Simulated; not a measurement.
# GaH5O3 (built from SMILES O.[OH][GaH][OH]): search for a transition state

Is there a first-order saddle for this four-centre ligand exchange, which should form Ga1–O6, H2–H5 and break Ga1–H2, H5–O6, and which two structures does it connect?

The runs use an electronic-structure code, Gaussian basis; PBE0-D4, def2-SVP first, then def2-TZVP.

152 further runs of the same task are left out: 152 set aside as unsound or not needed. Runs told in other sessions of the task aren't counted.

## 1. The system as given

The guess: 9 atoms, charge 0, spin multiplicity 1.

Atoms are counted from 1 here; the program's logs count them from 0.

Bond lengths: Ga1–H2 1.741 Å, Ga1–O3 1.731 Å, Ga1–O4 1.736 Å, Ga1–H5 1.893 Å, Ga1–O6 1.847 Å, O3–H7 0.954 Å, O4–H8 0.953 Å, O6–H9 0.961 Å. Angles: H2–Ga1–O3 107.4°, H2–Ga1–O4 114.7°, H2–Ga1–H5 34.6°, H2–Ga1–O6 76.6°, O3–Ga1–O4 117.9°, O3–Ga1–H5 113.2°, O3–Ga1–O6 112.5°, O4–Ga1–H5 127.5°, O4–Ga1–O6 120.1°, H5–Ga1–O6 42.1°, Ga1–O3–H7 122.9°, Ga1–O4–H8 127.3°, Ga1–O6–H9 149.9°.

As a file:

```xyz
9

Ga   -0.0190   -0.0600    0.2937
H    -1.1880    1.1263   -0.2149
O    -0.8970   -1.4420    0.8567
O     1.2532    0.5588    1.2996
H    -0.8335    0.7895   -1.1887
O     0.1619   -0.0400   -1.5443
H    -0.8547   -1.7504    1.7588
H     1.8712    1.2528    1.0886
H     0.5059   -0.4351   -2.3495
```

Distances that are to change: Ga1–O6 1.85 Å, H2–H5 1.09 Å, Ga1–H2 1.74 Å, H5–O6 1.34 Å.

## 2. Constrained relaxation of the guess

The input, hold/in.yaml:

```yaml
crystal:
  periodic: [false, false, false]
  atoms:
    - {symbol: Ga, position_ang: [-0.019000, -0.060000, 0.293700]}
    - {symbol: H, position_ang: [-1.188000, 1.126300, -0.214900]}
    - {symbol: O, position_ang: [-0.897000, -1.442000, 0.856700]}
    - {symbol: O, position_ang: [1.253200, 0.558800, 1.299600]}
    - {symbol: H, position_ang: [-0.833500, 0.789500, -1.188700]}
    - {symbol: O, position_ang: [0.161900, -0.040000, -1.544300]}
    - {symbol: H, position_ang: [-0.854700, -1.750400, 1.758800]}
    - {symbol: H, position_ang: [1.871200, 1.252800, 1.088600]}
    - {symbol: H, position_ang: [0.505900, -0.435100, -2.349500]}
basis:
  gaussian: {orbitals: def2-SVP}
hamiltonian: {xc: pbe0, dispersion: d4}
relax: {f_tol: 0.04, max_steps: 150, escape_saddle: false, constraints: [{distance: [0, 5]}, {distance: [1, 4]}, {distance: [0, 1]}, {distance: [4, 5]}]}
```

The run is started by

```console
$ dft run in.yaml --threads 4 --pin off --events-out ev --progress --plain --max-ram 9574MiB
```

The runs that follow: A starting Hessian; Saddle search in the small basis; Saddle search in triple zeta; Vibrations at the point found; Relaxing after a step of 0.30 Å one way along the mode; Relaxing after a step of 0.30 Å the other way along the mode.

Before running it: what results should come out? Wanted: imaginary mode; barrier from the start side; barrier from the end side; energy of the step; pairs that change; zero-point energy at the saddle.

The runs gave:

| quantity | value |
| --- | --- |
| imaginary mode | 1259i cm⁻¹ |
| barrier from the start side | 1.282 eV |
| barrier from the end side | 0.961 eV |
| energy of the step | +0.321 eV |
| pairs that change | Ga1–O6 tightened, H2–H5 formed, Ga1–H2 broken, H5–O6 broken |
| zero-point energy at the saddle | 1.477 eV |

**Reading.** One imaginary mode, 1259i cm⁻¹, makes this a first-order saddle. It joins the planned start and end. At PBE0-D4/def2-TZVP the electronic barrier is 1.282 eV, about 50 kT at 298 K, and the step runs 0.321 eV uphill. The barrier is thin enough for tunnelling; the leading (Wigner) term alone is a factor of 2.5 at 298 K. A step off the saddle overshot and began above it in energy, so the link to its end is likely but not proven. The ends are the nearest minima, not always the lowest complexes.

Run times: 160 of the runs behind this (inputs of 2 to 9 atoms) took 0.2 s to 3.3 min of wall time each (median 4 s), on 4 threads of Intel Xeon at 2.5 GHz. Of these: PBE0-D4/def2-SVP (5 runs, 9 atoms), 2 s to 2 min each; PBE0-D4/def2-TZVP relaxation (4 runs, 2 to 7 atoms), 0.35 to 20 s each; PBE0-D4/def2-TZVP (2 runs, 9 atoms), 56 to 69 s each; PBE0-D4/def2-TZVP vibrational analysis (7 runs, 2 to 9 atoms), 0.66 s to 3.3 min each. This isn't a like-for-like benchmark. The hosts were shared, so the times are rough. The program was a development build.
